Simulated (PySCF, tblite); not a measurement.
# C₆H₅BF₂N₂SSi: excited states

Aim: compute the excited states of C₆H₅BF₂N₂SSi (`FB(F)c1ccc([SiH3])c2nsnc12`).

Computed with tblite 0.8.0 and PySCF 2.14.0 and routines of our own; the level stands in each step. Atoms count from 0.

### 1 The starting structure

18 atoms, charge 0, multiplicity 1; geometry from: force field or distance geometry start.

### 2 Optimising the geometry with GFN2-xTB

What the job is given:

```
{"job": {"kind": "relax", "xc": "GFN2-xTB", "basis": "xTB"}, "charge": 0, "multiplicity": 1}
F      3.740400    -0.018100     1.749600
B      3.133800    -0.321900     0.442300
F      3.815300    -1.355800    -0.347400
C      1.588500    -0.245000     0.216700
C      0.820200    -1.387500     0.232300
C     -0.544000    -1.367500     0.027500
C     -1.157900    -0.157100    -0.177200
Si    -2.969200    -0.067500    -0.435400
C     -0.366200     0.997400    -0.171900
N     -0.787100     2.241700    -0.346100
S      0.297500     3.450100    -0.314300
N      1.554300     2.168100    -0.009800
C      0.966700     0.998800     0.027900
H      1.356400    -2.333700     0.388300
H     -1.126500    -2.277000     0.037300
H     -3.359600     1.104800    -1.191100
H     -3.593600    -0.073500     0.916300
H     -3.377800    -1.350000    -1.056600
```

The run is started by

```
$ OMP_NUM_THREADS=1 python excited_run.py task.json out
```

One launch serves the whole session: the jobs run in the order shown.

The program printed:

```text
step      E/eV     max force
  0   -1005.06221    5.273
  1   -1006.24682    3.289
  2   -1006.65198    3.291
  3   -1006.84435    0.704
  4   -1006.88215    0.574
  5   -1006.93065    0.335
  6   -1006.94278    0.295
  7   -1006.95649    0.345
  8   -1006.96579    0.292
  9   -1006.97642    0.245
 10   -1006.98294    0.156
 11   -1006.98748    0.137
 12   -1006.99157    0.151
 13   -1006.99611    0.157
 14   -1007.00020    0.196
 15   -1007.00355    0.179
 16   -1007.00668    0.184
 17   -1007.01023    0.172
 18   -1007.01381    0.158
 19   -1007.01679    0.122
 20   -1007.01946    0.114
 21   -1007.02268    0.159
 22   -1007.02669    0.152
 23   -1007.03091    0.163
 24   -1007.03489    0.132
 25   -1007.03886    0.159
 26   -1007.04334    0.180
 27   -1007.04811    0.169
 28   -1007.05234    0.182
 29   -1007.05577    0.197
 30   -1007.05800    0.276
 31   -1007.06254    0.183
 32   -1007.06598    0.165
 33   -1007.06756    0.133
 34   -1007.06859    0.100
 35   -1007.07010    0.116
 36   -1007.07270    0.120
 37   -1007.07679    0.120
 38   -1007.08144    0.155
 39   -1007.08579    0.206
 40   -1007.05277    1.159
 41   -1007.09161    0.161
 42   -1007.09454    0.140
 43   -1007.10130    0.517
 44   -1007.10565    0.140
 45   -1007.10825    0.126
 46   -1007.11403    0.218
 47   -1007.11580    0.112
 48   -1007.11809    0.115
 49   -1007.12015    0.101
 50   -1007.12130    0.073
 51   -1007.12233    0.087
 52   -1007.12337    0.072
 53   -1007.12433    0.088
 54   -1007.12519    0.071
 55   -1007.12591    0.071
 56   -1007.12669    0.079
 57   -1007.12791    0.075
 58   -1007.12936    0.067
 59   -1007.13050    0.053
 60   -1007.13110    0.050
 61   -1007.13144    0.045
 62   -1007.13176    0.035
 63   -1007.13203    0.028
 64   -1007.13227    0.025
 65   -1007.13237    0.026
 66   -1007.13257    0.026
 67   -1007.13277    0.042
 68   -1007.13303    0.050
 69   -1007.13330    0.047
 70   -1007.13360    0.049
 71   -1007.13390    0.047
 72   -1007.13418    0.040
 73   -1007.13441    0.028
 74   -1007.13457    0.023
 75   -1007.13467    0.017
 76   -1007.13472    0.016
 77   -1007.13477    0.017
 78   -1007.13482    0.018
 79   -1007.13487    0.018
 80   -1007.13491    0.017
 81   -1007.13495    0.017
 82   -1007.13498    0.019
 83   -1007.13504    0.019
 84   -1007.13511    0.018
 85   -1007.13520    0.023
 86   -1007.13529    0.023
 87   -1007.13537    0.021
 88   -1007.13543    0.022
 89   -1007.13549    0.021
 90   -1007.13554    0.021
 91   -1007.13563    0.024
 92   -1007.13578    0.028
 93   -1007.13605    0.041
 94   -1007.13647    0.051
 95   -1007.13697    0.044
 96   -1007.13736    0.044
 97   -1007.13757    0.034
 98   -1007.13776    0.028
 99   -1007.13801    0.030
100   -1007.13830    0.039
101   -1007.13851    0.052
102   -1007.13875    0.042
103   -1007.13886    0.024
104   -1007.13896    0.022
105   -1007.13905    0.021
106   -1007.13916    0.026
107   -1007.13926    0.023
108   -1007.13936    0.021
109   -1007.13945    0.019
110   -1007.13954    0.025
111   -1007.13965    0.028
112   -1007.13978    0.027
113   -1007.13990    0.031
114   -1007.13999    0.036
115   -1007.14007    0.022
116   -1007.14012    0.017
117   -1007.14016    0.017
118   -1007.14019    0.018
119   -1007.14023    0.018
120   -1007.14029    0.023
121   -1007.14038    0.028
122   -1007.14050    0.025
123   -1007.14061    0.019
124   -1007.14067    0.014
125   -1007.14072    0.016
126   -1007.14076    0.014
127   -1007.14080    0.019
128   -1007.14084    0.021
129   -1007.14088    0.021
130   -1007.14094    0.021
131   -1007.14100    0.020
132   -1007.14107    0.018
133   -1007.14114    0.019
134   -1007.14119    0.019
135   -1007.14123    0.020
136   -1007.14129    0.024
137   -1007.14137    0.023
138   -1007.14147    0.021
139   -1007.14157    0.017
140   -1007.14161    0.014
141   -1007.14165    0.012
142   -1007.14167    0.011
143   -1007.14170    0.012
144   -1007.14174    0.015
145   -1007.14180    0.018
146   -1007.14188    0.015
147   -1007.14195    0.014
148   -1007.14198    0.008
```

Step by step: (not every step is listed)

| step | energy from step 0 (eV) | largest force (eV/Å) |
| --- | --- | --- |
| 0 | 0.0000 | 5.2730 |
| 1 | -1.1846 | 3.2890 |
| 2 | -1.5898 | 3.2907 |
| 3 | -1.7821 | 0.7038 |
| 4 | -1.8199 | 0.5742 |
| 5 | -1.8684 | 0.3351 |
| 6 | -1.8806 | 0.2947 |
| 7 | -1.8943 | 0.3449 |
| 8 | -1.9036 | 0.2918 |
| 21 | -1.9605 | 0.1589 |
| 34 | -2.0064 | 0.0996 |
| 47 | -2.0536 | 0.1116 |
| 60 | -2.0689 | 0.0495 |
| 73 | -2.0722 | 0.0284 |
| 86 | -2.0731 | 0.0226 |
| 99 | -2.0758 | 0.0300 |
| 112 | -2.0776 | 0.0271 |
| 125 | -2.0785 | 0.0164 |
| 138 | -2.0793 | 0.0208 |
| 143 | -2.0795 | 0.0117 |
| 144 | -2.0795 | 0.0154 |
| 145 | -2.0796 | 0.0179 |
| 146 | -2.0797 | 0.0152 |
| 147 | -2.0797 | 0.0137 |
| 148 | -2.0798 | 0.0077 |

Close pairs (by a distance rule), those that changed most:

| bond | before (Å) | after (Å) | change (Å) |
| --- | --- | --- | --- |
| S10–N11 | 1.821 | 1.604 | -0.217 |
| F0–B1 | 1.473 | 1.316 | -0.157 |
| B1–F2 | 1.469 | 1.325 | -0.144 |
| C8–C12 | 1.348 | 1.438 | +0.090 |
| C6–Si7 | 1.832 | 1.888 | +0.056 |
| Si7–H16 | 1.489 | 1.462 | -0.027 |
| C4–C5 | 1.380 | 1.404 | +0.024 |
| N11–C12 | 1.309 | 1.332 | +0.023 |

The next job starts from the end point, and lists it.

### 3 Infrared spectrum with GFN2-xTB

What the job is given:

```
{"job": {"kind": "ir", "xc": "GFN2-xTB", "basis": "xTB"}, "charge": 0, "multiplicity": 1}
F      4.013555     0.607103     0.613657
B      3.197075    -0.412943     0.460361
F      3.799136    -1.591927     0.507267
C      1.666840    -0.302096     0.239544
C      0.879773    -1.431311     0.082352
C     -0.507686    -1.379011    -0.124809
C     -1.205974    -0.196348    -0.189412
Si    -3.068052    -0.043770    -0.460506
C     -0.441623     0.975215    -0.033067
N     -0.911523     2.223692    -0.059578
S      0.314916     3.236326     0.160988
N      1.495601     2.160031     0.300688
C      0.979992     0.937558     0.179925
H      1.361641    -2.397531     0.121127
H     -1.043376    -2.310305    -0.237829
H     -3.300434     0.711428    -1.690271
H     -3.650265     0.628705     0.699171
H     -3.588355    -1.408499    -0.581264
```

The program printed:

```text
mode    cm-1     km/mol
  1      38.4      0.01
  2      59.2      0.27
  3      74.8      0.25
  4      94.4      0.34
  5     126.8      0.44
  6     132.3      0.64
  7     178.1      0.81
  8     250.9      3.01
  9     261.1      8.70
 10     294.8      0.72
 11     411.3     43.52
 12     415.0      2.55
 13     457.5      8.35
 14     499.5      1.35
 15     505.6      0.86
 16     509.1     29.09
 17     560.6     51.96
 18     567.7     11.43
 19     577.5      4.74
 20     616.4    161.87
 21     642.8     34.50
 22     734.7     16.55
 23     739.8      0.80
 24     764.7    129.77
 25     766.9    168.45
 26     782.7    516.35
 27     835.7      1.63
 28     864.5     93.52
 29     891.2     65.78
 30     916.6      0.05
 31     942.3      1.55
 32     989.3     47.08
 33    1136.1     55.74
 34    1197.3     26.17
 35    1254.7    391.48
 36    1268.4    143.85
 37    1302.2    184.98
 38    1316.9     12.62
 39    1348.7    259.80
 40    1373.5     35.24
 41    1488.0     31.46
 42    1525.4     49.22
 43    1549.7     23.47
 44    2250.0    297.88
 45    2281.2    182.05
 46    2283.5    302.23
 47    3077.0     13.98
 48    3088.3     24.77
```

Which atoms move in the most intense modes:

| cm⁻¹ | km/mol | atoms |
| --- | --- | --- |
| 767 | 168.4 | H17 57 %, H16 26 %, H15 13 % |
| 783 | 516.4 | H17 38 %, H16 25 %, H15 24 % |
| 1255 | 391.5 | B1 61 %, F2 16 % |
| 1302 | 185.0 | B1 25 %, H13 24 %, C4 11 %, C3 11 % |
| 1349 | 259.8 | C3 22 %, B1 16 %, C12 15 %, N11 12 % |
| 2250 | 297.9 | H17 97 % |
| 2281 | 182.1 | H15 90 % |
| 2284 | 302.2 | H16 89 % |

### 4 Excited states: TDA CAM-B3LYP/def2-SVP

The job, as its differences from that of step 3:

```diff
@@ -1,2 +1,2 @@
-{"job": {"kind": "ir", "xc": "GFN2-xTB", "basis": "xTB"}, "charge": 0, "multiplicity": 1}
+{"job": {"kind": "states", "xc": "CAM-B3LYP", "basis": "def2-SVP", "tda": true, "soc": true, "nstates": 6, "ntriplets": 6, "nquad": 4}, "charge": 0, "multiplicity": 1}
 F      4.013555     0.607103     0.613657
```

Method: TDA CAM-B3LYP/def2-SVP excited states, vertical, gas phase, spin-orbit mean-field couplings.

The program printed:

```text
coarse grid: 18248 points
cycle   1  E = -1252.3364737457  dE =  2.756e+00  |g| = 7.641e-01  |ddm| = 6.024e+00
cycle   2  E = -1252.3360577162  dE =  4.160e-04  |g| = 8.620e-01  |ddm| = 1.797e+00
cycle   3  E = -1252.4577739949  dE = -1.217e-01  |g| = 6.915e-02  |ddm| = 8.736e-01
cycle   4  E = -1252.4585954676  dE = -8.215e-04  |g| = 4.082e-02  |ddm| = 1.474e-01
cycle   5  E = -1252.4590190055  dE = -4.235e-04  |g| = 1.295e-02  |ddm| = 6.309e-02
cycle   6  E = -1252.4590645308  dE = -4.553e-05  |g| = 5.726e-03  |ddm| = 2.129e-02
cycle   7  E = -1252.4590741223  dE = -9.591e-06  |g| = 2.109e-03  |ddm| = 7.912e-03
final grid: 174184 points
cycle   8  E = -1252.6184574628  dE = -5.218e-05  |g| = 4.600e-03  |ddm| = 4.883e-02
cycle   9  E = -1252.6184511643  dE =  6.299e-06  |g| = 7.142e-03  |ddm| = 1.220e-02
cycle  10  E = -1252.6184626587  dE = -1.149e-05  |g| = 1.105e-03  |ddm| = 7.569e-03
cycle  11  E = -1252.6184629591  dE = -3.003e-07  |g| = 3.553e-04  |ddm| = 1.476e-03
cycle  12  E = -1252.6184630073  dE = -4.822e-08  |g| = 1.238e-04  |ddm| = 6.749e-04
cycle  13  E = -1252.6184630169  dE = -9.619e-09  |g| = 5.576e-05  |ddm| = 2.664e-04
cycle  14  E = -1252.6184630194  dE = -2.490e-09  |g| = 2.779e-05  |ddm| = 1.715e-04
cycle  15  E = -1252.6184630198  dE = -3.638e-10  |g| = 6.486e-06  |ddm| = 6.655e-05
converged SCF energy = -1252.6184630198

Singlet excitations
state   eV       nm        f     d(h-e)  d(exc)  Lambda  PR(NTO)  |dmu|/D   mu/D   main configurations
  1   4.4551   278.3   0.26185   0.599   3.395   0.827   1.150    1.375    3.388   H->L 0.93
  2   4.4787   276.8   0.00002   0.665   2.901   0.447   1.013    1.549    1.850   H-2->L 0.88
  3   4.7842   259.2   0.25675   0.339   3.216   0.648   1.392    0.865    2.210   H-1->L 0.82, H->L+2 0.13
  4   4.9354   251.2   0.00004   0.562   3.186   0.522   1.046    1.640    3.851   H-3->L 0.93
  5   6.0553   204.8   0.07451   0.552   3.589   0.694   1.578                     H->L+1 0.76, H-4->L 0.19
  6   6.5117   190.4   0.15669   0.834   3.191   0.644   2.003                     H-4->L 0.63, H->L+1 0.17, H-1->L+1 0.10

Triplet excitations (Tamm-Dancoff)
state   eV     d(h-e)  d(exc)  Lambda  PR(NTO)   main configurations
  1   2.5512   0.293   3.040   0.830   1.127   H->L 0.93
  2   3.3149   0.048   3.112   0.642   1.050   H-1->L 0.95
  3   3.8698   0.429   2.692   0.451   1.034   H-2->L 0.76, H-2->L+1 0.15
  4   4.1824   0.174   2.533   0.677   1.936   H->L+1 0.48, H-4->L 0.32, H-6->L 0.10
  5   4.5518   0.406   3.044   0.518   1.116   H-3->L 0.84
  6   5.0009   0.103   2.594   0.678   2.924   H-1->L+1 0.34, H->L+2 0.28, H-8->L 0.20
S1 - T1 = 1.9039 eV

Spin-orbit couplings |<S|Hso|T>| (cm-1)
             T1       T2       T3       T4       T5       T6
S0        0.404    0.054   73.132    0.513   15.708    0.163
S1        0.030    0.255    6.213    0.037    9.415    0.088
S2        2.752   33.609    0.581    2.217    4.140   12.772
S3        0.031    0.024   31.364    0.054   21.410    0.042
S4        5.449   25.070    5.449    4.087    0.072   14.108
S5        0.031    0.064    0.788    0.012    2.208    0.027
S6        0.050    0.456   14.657    0.130   20.344    0.422
T1 sublevels (cm-1): 0.000 0.000 0.002   radiative rates (1/s): 0.000658 0.00613 1.98
```

Run time: 85 s. Hardware: 1 thread of Arm Neoverse V1, shared host; peak memory 1.1 GiB.

In short:

| quantity | value |
| --- | --- |
| S1 less T1 | 1.90 eV |

### 5 Summary of results

```
                                   quantity                 value
  strongest single infrared mode (GFN2-xTB)  783 cm⁻¹, 516 km/mol
               zero-point energy (GFN2-xTB)         63.2 kcal/mol
S1 less T1 (step 4, TDA CAM-B3LYP/def2-SVP)               1.90 eV
```

What this shows: All 48 modes are real, so the xTB geometry is a minimum. The strongest single mode, at 783 cm⁻¹, has its largest shares on H17, H16 and H15 (the list is cut at 3 atoms). GFN2-xTB is a fitted tight-binding method: band positions and strengths are rough. Its intensities can rank the bands wrongly. In step 4, the number of triplets below S1 is 4, and the largest singlet-triplet spin-orbit coupling is S0–T3, 73.13 cm⁻¹.
